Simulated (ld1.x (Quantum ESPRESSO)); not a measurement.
# Gd: generating and testing an ultrasoft potential

Do these settings give a usable potential? It is generated, then checked for transferability, scattering, ghosts and hardness.

The numbers are computed with ld1.x (Quantum ESPRESSO) 7.5 (PBEsol, scalar-relativistic, spin-unpolarised reference atom).

## 1. The atom and the settings

The settings as typed:

```json
{
 "element": "gadolinium (Gd, Z = 64)",
 "type": "ultrasoft",
 "frozen core": "[Kr] 4d10",
 "valence charge": "18",
 "reference configuration": "4f7 5s2 5p6 5d1 6s2 6p0",
 "partial waves": "5s (bound): rcut 1.70, rcutus 1.95 bohr; 6s (bound): rcut 1.70, rcutus 1.95 bohr; 5p (bound): rcut 2.20, rcutus 2.75 bohr; 6p (bound, empty): rcut 2.20, rcutus 2.75 bohr; 5d (bound): rcut 2.45, rcutus 3.15 bohr; 5d channel at 1.5 Ry: rcut 2.45, rcutus 3.15 bohr; 4f (bound): rcut 0.85, rcutus 1.15 bohr; 4f channel at 0.55 Ry: rcut 0.85, rcutus 1.15 bohr",
 "local potential": "all-electron potential smoothed inside 1.65 bohr (lloc = -1)",
 "core correction": "Bessel-smoothed model core inside 0.80 bohr",
 "augmentation charge": "PSQ, radius 0.95 bohr"
}
```

The nodes and maxima of the atom's own shells, from an earlier all-electron run, set the scale for the radii.

All-electron outer shells of the reference configuration (PBEsol, scalar-relativistic, ld1.x):

```
shell  level (eV)  outermost node (bohr)  outermost maximum (bohr)
   4p     -276.08                   0.29                      0.54
   4d     -147.59                   0.27                      0.56
   5s      -49.77                   0.65                      1.20
   5p      -27.28                   0.70                      1.35
   4f       -8.73                      –                      0.56
   6s       -4.15                   1.60                      3.37
   5d       -2.56                   0.79                      1.97
   6p       -1.31                   1.92                      4.55
```

## 2. Generation

Gd.in reads:

```
 &input
   title='Gd', zed=64., rel=1, dft='PBESOL', iswitch=3,
   config='[Xe] 4f7 5d1 6s2 6p0',
   nld=4, rlderiv=3.40, eminld=-6.0, emaxld=5.0, deld=0.02
 /
 &inputp
   pseudotype=3, tm=.true., lloc=-1, rcloc=1.65,
   nlcc=.true., new_core_ps=.true., rcore=0.80,
   which_augfun='PSQ', rmatch_augfun=0.95,
   file_pseudopw='Gd.UPF', file_wfcaegen='ae.wfc', file_wfcncgen='nc.wfc', file_beta='beta', file_chi='chi', file_wfcusgen='us.wfc'
 /
8
5S  1  0   2.00   0.00  1.70  1.95  0.0
6S  2  0   2.00   0.00  1.70  1.95  0.0
5P  2  1   6.00   0.00  2.20  2.75  0.0
6P  3  1   0.00   0.00  2.20  2.75  0.0
5D  3  2   1.00   0.00  2.45  3.15  0.0
5D  3  2   0.00   1.50  2.45  3.15  0.0
4F  4  3   7.00   0.00  0.85  1.15  0.0
4F  4  3   0.00   0.55  0.85  1.15  0.0
 &test
   configts(1)='4f7 5s2 5p6 5d1 6s2 6p0'
 /
```

On the command line:

```
ld1.x < Gd.in > Gd.out
```

The output, Gd.out (without the banner and most projector matrices):

```text
     Program LD1 v.7.5
     --------------------------- All-electron run ----------------------------

     Gd
     scalar relativistic calculation

     atomic number is 64.00
     dft =PBESOL   lsd =0 sic =0 latt =0  beta=0.20 tr2=1.0E-14
     Exchange-correlation= PBESOL
                           (   1   4  10   8   0   0   0)
     mesh =1263 r(mesh) = 101.10069 a.u. xmin = -7.00 dx = 0.01250
     1 Ry =  13.60569312 eV, c = 137.03599908

     n l     nl                  e(Ry)          e(Ha)          e(eV)
     1 0     1S 1( 2.00)     -3681.1082     -1840.5541    -50084.0283
     2 0     2S 1( 2.00)      -607.8238      -303.9119     -8269.8645
     2 1     2P 1( 6.00)      -540.9448      -270.4724     -7359.9289
     3 0     3S 1( 2.00)      -134.7338       -67.3669     -1833.1461
     3 1     3P 1( 6.00)      -114.0191       -57.0095     -1551.3088
     4 0     4S 1( 2.00)       -27.1206       -13.5603      -368.9943
     4 1     4P 1( 6.00)       -20.2917       -10.1458      -276.0820
     3 2     3D 1(10.00)       -86.6671       -43.3336     -1179.1664
     5 0     5S 1( 2.00)        -3.6577        -1.8288       -49.7655
     5 1     5P 1( 6.00)        -2.0047        -1.0023       -27.2750
     4 2     4D 1(10.00)       -10.8480        -5.4240      -147.5952
     4 3     4F 1( 7.00)        -0.6418        -0.3209        -8.7323
     5 2     5D 1( 1.00)        -0.1878        -0.0939        -2.5545
     6 0     6S 1( 2.00)        -0.3049        -0.1525        -4.1484
     6 1     6P 1( 0.00)        -0.0966        -0.0483        -1.3144

     final scf error:  9.2E-15 reached in  33 iterations

     Etot =  -22534.555288 Ry,  -11267.277644 Ha, -306598.243909 eV

     Ekin =   24197.859601 Ry,   12098.929801 Ha,  329228.651965 eV
     Encl =  -54979.479472 Ry,  -27489.739736 Ha, -748033.925757 eV
     Eh   =    8736.374038 Ry,    4368.187019 Ha,  118864.424166 eV
     Exc  =    -489.309455 Ry,    -244.654727 Ha,   -6657.394283 eV

     normalization and overlap integrals

     s(1S/1S) =  1.000000  <r> =   0.0219  <r2> =    0.0007  r(max) =   0.0140
     s(2S/2S) =  1.000000  <r> =   0.0933  <r2> =    0.0103  r(max) =   0.0794
     s(2P/2P) =  1.000000  <r> =   0.0824  <r2> =    0.0083  r(max) =   0.0642
     s(3S/3S) =  1.000000  <r> =   0.2445  <r2> =    0.0683  r(max) =   0.2239
     s(3P/3P) =  1.000000  <r> =   0.2431  <r2> =    0.0685  r(max) =   0.2212
     s(4S/4S) =  1.000000  <r> =   0.5529  <r2> =    0.3451  r(max) =   0.5174
     s(4P/4P) =  1.000000  <r> =   0.5853  <r2> =    0.3896  r(max) =   0.5372
     s(3D/3D) =  1.000000  <r> =   0.2212  <r2> =    0.0575  r(max) =   0.1811
     s(5S/5S) =  1.000000  <r> =   1.3320  <r2> =    1.9961  r(max) =   1.1956
     s(5P/5P) =  1.000000  <r> =   1.5610  <r2> =    2.7705  r(max) =   1.3547
     s(4D/4D) =  1.000000  <r> =   0.6361  <r2> =    0.4694  r(max) =   0.5577
     s(4F/4F) =  1.000000  <r> =   0.8660  <r2> =    0.9897  r(max) =   0.5647
     s(5D/5D) =  1.000000  <r> =   2.8391  <r2> =    9.9858  r(max) =   1.9711
     s(6S/6S) =  1.000000  <r> =   3.9712  <r2> =   17.9125  r(max) =   3.3741
     s(6P/6P) =  1.000000  <r> =   5.5753  <r2> =   35.9320  r(max) =   4.5545

     ------------------------ End of All-electron run ------------------------

     --------------------- Generating US pseudopotential ---------------------

      Generating local potential from pseudized AE potential:
      Matching radius rcloc =   1.6500

      Local pseudo, rcloc= 1.634 Estimated cut-off energy=     9.34 Ry

      Computing core charge for nlcc:

       r > 0.80 : true rho core
      Core charge pseudized with two Bessel functions
      Integrated core pseudo-charge :  26.81
      Wfc-us  5S rcutus= 1.947  Estimated cut-off energy=    14.20 Ry
      Wfc-us  6S rcutus= 1.947  Estimated cut-off energy=    27.68 Ry
      Wfc-us  5P rcutus= 2.762  Estimated cut-off energy=    11.41 Ry
      Wfc-us  6P rcutus= 2.762  Estimated cut-off energy=    21.37 Ry
      Wfc-us  5D rcutus= 3.130  Estimated cut-off energy=    11.73 Ry
      Wfc-us  5D rcutus= 3.130  Estimated cut-off energy=    22.28 Ry
      Wfc-us  4F rcutus= 1.152  Estimated cut-off energy=   119.13 Ry
      Wfc-us  4F rcutus= 1.152  Estimated cut-off energy=   132.16 Ry

     Q pseudized with Bessel functions
     Expected ecutrho=     658.5374 due to l1=  2   l2=  3

     ------------------- End of pseudopotential generation -------------------

     [... the all-electron block is printed once more ...]


     Computing logarithmic derivative in   3.39528
     Computing logarithmic derivative in   3.39528
     Computing the partial wave expansion
     R is outside the sphere for l=    0 j= 0.00
     R is outside the sphere for l=    0 j= 0.00
     R is outside the sphere for l=    1 j= 0.00
     R is outside the sphere for l=    1 j= 0.00
     R is outside the sphere for l=    2 j= 0.00
     R is outside the sphere for l=    2 j= 0.00
     R is outside the sphere for l=    3 j= 0.00
     R is outside the sphere for l=    3 j= 0.00

     ---------------------- Testing the pseudopotential ----------------------

     Gd
     scalar relativistic calculation

     atomic number is 64.00   valence charge is 18.00
     dft =PBESOL   lsd =0 sic =0 latt =0  beta=0.20 tr2=1.0E-14
     mesh =1263 r(mesh) = 101.10069 xmin = -7.00 dx = 0.01250

     n l     nl             e AE (Ry)        e PS (Ry)    De AE-PS (Ry)
     4 3     4F   1( 7.00)       -0.64181       -0.64179       -0.00003
     1 0     5S   1( 2.00)       -3.65769       -3.65767       -0.00002
     2 1     5P   1( 6.00)       -2.00468       -2.00466       -0.00002
     3 2     5D   1( 1.00)       -0.18776       -0.18774       -0.00001
     2 0     6S   1( 2.00)       -0.30490       -0.30490       -0.00001
     3 1     6P   1( 0.00)       -0.09660       -0.09660       -0.00000

     eps = 6.7E-15  iter =  6

     Etot =  -22534.555288 Ry,  -11267.277644 Ha, -306598.243909 eV
     Etotps =  -325.496713 Ry,    -162.748357 Ha,   -4428.608392 eV

     Ekin =      88.728052 Ry,      44.364026 Ha,    1207.206645 eV
     Encl =    -515.240387 Ry,    -257.620194 Ha,   -7010.202591 eV
     Ehrt =     205.408912 Ry,     102.704456 Ha,    2794.730617 eV
     Ecxc =    -137.727216 Ry,     -68.863608 Ha,   -1873.874230 eV
     (Ecc =     -99.484570 Ry,     -49.742285 Ha,   -1353.556533 eV)
     Epseu=      33.333926 Ry,      16.666963 Ha,     453.531168 eV

     ---------------------- End of pseudopotential test ----------------------
```

It took 2.3 s on 1 thread of Neoverse-V1, shared host. This counts the later configuration tests of the new file too.

Partial waves on a coarse radial grid (AE all-electron, PS pseudo):

| r (bohr) | 4f AE | 4f PS |
| --- | --- | --- |
| 0.158 | 0.2390 | 0.0070 |
| 0.315 | 0.7725 | 0.0909 |
| 0.473 | 1.0496 | 0.3297 |
| 0.630 | 1.0722 | 0.6436 |
| 0.788 | 0.9777 | 0.8442 |
| 0.945 | 0.8495 | 0.8381 |
| 1.102 | 0.7224 | 0.7225 |
| 1.260 | 0.6075 | 0.6075 |
| 1.418 | 0.5085 | 0.5085 |
| 1.575 | 0.4254 | 0.4254 |
| 1.732 | 0.3559 | 0.3559 |
| 1.890 | 0.2978 | 0.2978 |
| 2.047 | 0.2499 | 0.2499 |
| 2.205 | 0.2100 | 0.2100 |
| 2.362 | 0.1771 | 0.1771 |
| 2.520 | 0.1496 | 0.1496 |
| 2.678 | 0.1268 | 0.1268 |
| 2.835 | 0.1079 | 0.1079 |
| 2.992 | 0.0921 | 0.0921 |
| 3.150 | 0.0787 | 0.0787 |
| 3.308 | 0.0675 | 0.0675 |
| 3.465 | 0.0580 | 0.0580 |
| 3.622 | 0.0500 | 0.0500 |
| 3.780 | 0.0431 | 0.0431 |
| 3.938 | 0.0372 | 0.0372 |
| 4.095 | 0.0322 | 0.0322 |

## 3. Configuration tests

Gd.test.in reads:

```
 &input
   title='Gd', zed=64., rel=1, dft='PBESOL', iswitch=2,
   config='[Xe] 4f7 5d1 6s2 6p0'
 /
 &test
   file_pseudo='Gd.UPF', nconf=8,
   configts(1)='4f7 5s2 5p6 5d1 6s2 6p0',
   configts(2)='4f7 5s2 5p6 5d1 6s1 6p0',
   configts(3)='4f7 5s2 5p6 5d1 6s0 6p0',
   configts(4)='4f7 5s2 5p6 5d0 6s0 6p0',
   configts(5)='4f8 5s2 5p6 5d0 6s2 6p0',
   configts(6)='4f7 5s2 5p6 5d1 6s1.5 6p0',
   configts(7)='4f7 5s2 5p6 5d1 6s0 6p2',
   configts(8)='4f6 5s2 5p6 5d1 6s2 6p0'
 /
```

On the command line:

```
ld1.x < Gd.test.in > Gd.test.out
```

Gd.test.out, the pseudopotential blocks:

```text
     ---------------------- Testing the pseudopotential ----------------------

     Gd
     scalar relativistic calculation

     atomic number is 64.00   valence charge is 18.00
     dft =PBESOL   lsd =0 sic =0 latt =0  beta=0.20 tr2=1.0E-14
     mesh =1263 r(mesh) = 101.10069 xmin = -7.00 dx = 0.01250

     n l     nl             e AE (Ry)        e PS (Ry)    De AE-PS (Ry)
     4 3     4F   1( 7.00)       -0.64181       -0.64179       -0.00003
     1 0     5S   1( 2.00)       -3.65769       -3.65767       -0.00002
     2 1     5P   1( 6.00)       -2.00468       -2.00466       -0.00002
     3 2     5D   1( 1.00)       -0.18776       -0.18774       -0.00001
     2 0     6S   1( 2.00)       -0.30490       -0.30490       -0.00001
     3 1     6P   1( 0.00)       -0.09660       -0.09660       -0.00000

     eps = 6.7E-15  iter =  6

     Etot =  -22534.555288 Ry,  -11267.277644 Ha, -306598.243910 eV
     Etotps =  -325.496713 Ry,    -162.748357 Ha,   -4428.608392 eV

     Ekin =      88.728052 Ry,      44.364026 Ha,    1207.206645 eV
     Encl =    -515.240387 Ry,    -257.620194 Ha,   -7010.202592 eV
     Ehrt =     205.408912 Ry,     102.704456 Ha,    2794.730617 eV
     Ecxc =    -137.727216 Ry,     -68.863608 Ha,   -1873.874230 eV
     (Ecc =     -99.484570 Ry,     -49.742285 Ha,   -1353.556533 eV)
     Epseu=      33.333926 Ry,      16.666963 Ha,     453.531168 eV

     ---------------------- End of pseudopotential test ----------------------

     ---------------------- Testing the pseudopotential ----------------------

     Gd
     [...]
     n l     nl             e AE (Ry)        e PS (Ry)    De AE-PS (Ry)
     4 3     4F   1( 7.00)       -1.10870       -1.10401       -0.00470
     1 0     5S   1( 2.00)       -4.12513       -4.12150       -0.00363
     2 1     5P   1( 6.00)       -2.47143       -2.46837       -0.00306
     3 2     5D   1( 1.00)       -0.61987       -0.61845       -0.00142
     2 0     6S   1( 1.00)       -0.68328       -0.68249       -0.00079
     3 1     6P   1( 0.00)       -0.41955       -0.41937       -0.00018

     eps = 1.4E-15  iter = 15

     Etot =  -22534.064788 Ry,  -11267.032394 Ha, -306591.570324 eV
     Etotps =  -325.006405 Ry,    -162.503202 Ha,   -4421.937406 eV
     dEtot_ae =       0.490500 Ry
     dEtot_ps =       0.490308 Ry,   Delta E=       0.000191 Ry

     [...]
     ---------------------- End of pseudopotential test ----------------------

     ---------------------- Testing the pseudopotential ----------------------

     Gd
     [...]
     n l     nl             e AE (Ry)        e PS (Ry)    De AE-PS (Ry)
     4 3     4F   1( 7.00)       -1.65336       -1.63767       -0.01569  !
     1 0     5S   1( 2.00)       -4.67046       -4.66037       -0.01009  !
     2 1     5P   1( 6.00)       -3.01324       -3.00536       -0.00789  !
     3 2     5D   1( 1.00)       -1.11266       -1.10973       -0.00293
     2 0     6S   1( 0.00)       -1.09309       -1.09098       -0.00212
     3 1     6P   1( 0.00)       -0.77495       -0.77536        0.00041

     eps = 1.7E-15  iter = 13

     Etot =  -22533.179447 Ry,  -11266.589724 Ha, -306579.524642 eV
     Etotps =  -324.122279 Ry,    -162.061139 Ha,   -4409.908260 eV
     dEtot_ae =       1.375841 Ry
     dEtot_ps =       1.374434 Ry,   Delta E=       0.001406 Ry

     [...]
     ---------------------- End of pseudopotential test ----------------------

     ---------------------- Testing the pseudopotential ----------------------

     Gd
     [...]
     n l     nl             e AE (Ry)        e PS (Ry)    De AE-PS (Ry)
     4 3     4F   1( 7.00)       -2.48022       -2.42772       -0.05249  !
     1 0     5S   1( 2.00)       -5.49289       -5.46441       -0.02848  !
     2 1     5P   1( 6.00)       -3.81314       -3.79187       -0.02127  !
     3 2     5D   1( 0.00)       -1.81129       -1.80854       -0.00275
     2 0     6S   1( 0.00)       -1.64208       -1.63827       -0.00381
     3 1     6P   1( 0.00)       -1.24755       -1.25911        0.01157  !

     eps = 7.6E-15  iter = 17

     Etot =  -22531.724731 Ry,  -11265.862365 Ha, -306559.732218 eV
     Etotps =  -322.670895 Ry,    -161.335447 Ha,   -4390.161172 eV
     dEtot_ae =       2.830557 Ry
     dEtot_ps =       2.825819 Ry,   Delta E=       0.004739 Ry

     [...]
     ---------------------- End of pseudopotential test ----------------------
```

4 tests gave no usable energy difference (4f8 5s2 5p6 5d0 6s2 6p0; 4f7 5s2 5p6 5d1 6s1.5 6p0; 4f7 5s2 5p6 5d1 6s0 6p2; 4f6 5s2 5p6 5d1 6s2 6p0); the test run stopped with "negative rho".

Excitation and ionisation energies from 4f7 5s2 5p6 5d1 6s2 6p0, with the error of the potential.

| valence configuration | charge | ΔE all-electron (eV) | error AE − PS (meV) |
| --- | --- | --- | --- |
| 4f7 5s2 5p6 5d1 6s1 6p0 | +1 | 6.674 | +2.6 |
| 4f7 5s2 5p6 5d1 6s0 6p0 | +2 | 18.719 | +19 |
| 4f7 5s2 5p6 5d0 6s0 6p0 | +3 | 38.512 | +64 |

## 4. Logarithmic derivatives

Taken from the files of the generation run. The phase is arctan(r·u′/u) with u = r·R, unwrapped, with energies in Ry. A pole is an energy at which the radial function vanishes at the test radius. The pseudo phase is shifted by a multiple of π to meet the all-electron one at the reference energy. Levels narrower than the energy grid can be missing from the poles. Left out: p, d, where the overlap operator is not positive , so their phases aren't trusted. The last column is the largest difference on the grid between −1 and +1 Ry.

| channel | radius (bohr) | reference (Ry) | poles AE | poles PS | window around the reference with phases within 0.05 rad (Ry) | largest difference near zero (rad) |
| --- | --- | --- | --- | --- | --- | --- |
| s | 3.40 | -0.30 | -3.64, 1.20 | -3.64, 1.19, 4.07 | below 2.7 | 0.001 |
| f | 3.40 | -0.64 | -0.63, 2.48 | -0.63, 2.48 | the whole range | 0.000 |

Phases (rad) along the scan:

| E (Ry) | s AE | s PS | f AE | f PS |
| --- | --- | --- | --- | --- |
| -6.00 | 1.442 | 1.442 | 1.455 | 1.455 |
| -5.48 | 1.435 | 1.435 | 1.450 | 1.450 |
| -4.96 | 1.426 | 1.426 | 1.444 | 1.444 |
| -4.44 | 1.415 | 1.415 | 1.438 | 1.438 |
| -3.92 | 1.395 | 1.395 | 1.431 | 1.431 |
| -3.40 | -1.737 | -1.737 | 1.421 | 1.421 |
| -2.88 | -1.765 | -1.765 | 1.411 | 1.411 |
| -2.36 | -1.795 | -1.795 | 1.397 | 1.397 |
| -1.84 | -1.841 | -1.841 | 1.378 | 1.378 |
| -1.32 | -1.925 | -1.925 | 1.352 | 1.352 |
| -0.80 | -2.142 | -2.142 | 1.298 | 1.298 |
| -0.28 | -3.226 | -3.225 | -1.864 | -1.864 |
| 0.24 | -4.386 | -4.387 | -1.986 | -1.986 |
| 0.76 | -4.624 | -4.625 | -2.356 | -2.356 |
| 1.28 | -4.724 | -4.726 | -3.869 | -3.868 |
| 1.80 | -4.795 | -4.800 | -4.505 | -4.505 |
| 2.32 | -4.868 | -4.886 | -4.678 | -4.678 |
| 2.84 | -4.985 | -5.074 | -4.778 | -4.778 |
| 3.36 | -5.312 | -6.698 | -4.885 | -4.884 |
| 3.88 | -6.794 | -7.756 | -5.116 | -5.114 |
| 4.40 | -7.515 | -8.048 | -6.541 | -6.519 |
| 4.92 | -7.683 | -10.051 | -7.543 | -7.538 |

## 5. Cutoff and ghost test in a Bessel basis

This step uses the generator's waves and projectors in a separate script. Basis: spherical Bessel functions vanishing at 20 bohr, q² up to the cutoff; potential fixed at the reference.

No cutoffs are read. The overlap operator is not positive in p, d (lowest eigenvalue -0.900), so the test is not defined there. The ghost test is not conclusive.

## 6. Outcome

| quantity | value |
| --- | --- |
| cutoffs | not determined |
| bound ghosts | not determined |
| largest test error (AE − PS) | +64 meV, for 4f7 5s2 5p6 5d0 6s0 6p0 (4 tests unsolved) |
| largest phase difference near zero energy, channels read | 0.001 rad |
| lowest eigenvalue of the overlap (Bessel basis) | -0.900 (d) |
| density cutoff estimated by the generator | 659 Ry |

What this shows: The overlap operator is not positive definite in p, d, so a plane-wave run would break down once the basis is large enough. By total energies transferability is fair where solved: the largest error is 64 meV on 38.5 eV, for 4f7 5s2 5p6 5d0 6s0 6p0. The test run broke off, so later configurations gave nothing; the verdict rests on few tests. No cutoffs are read. Ghosts could not be judged. Near zero energy the phases of the channels with partial waves that could be evaluated agree within 0.001 rad.
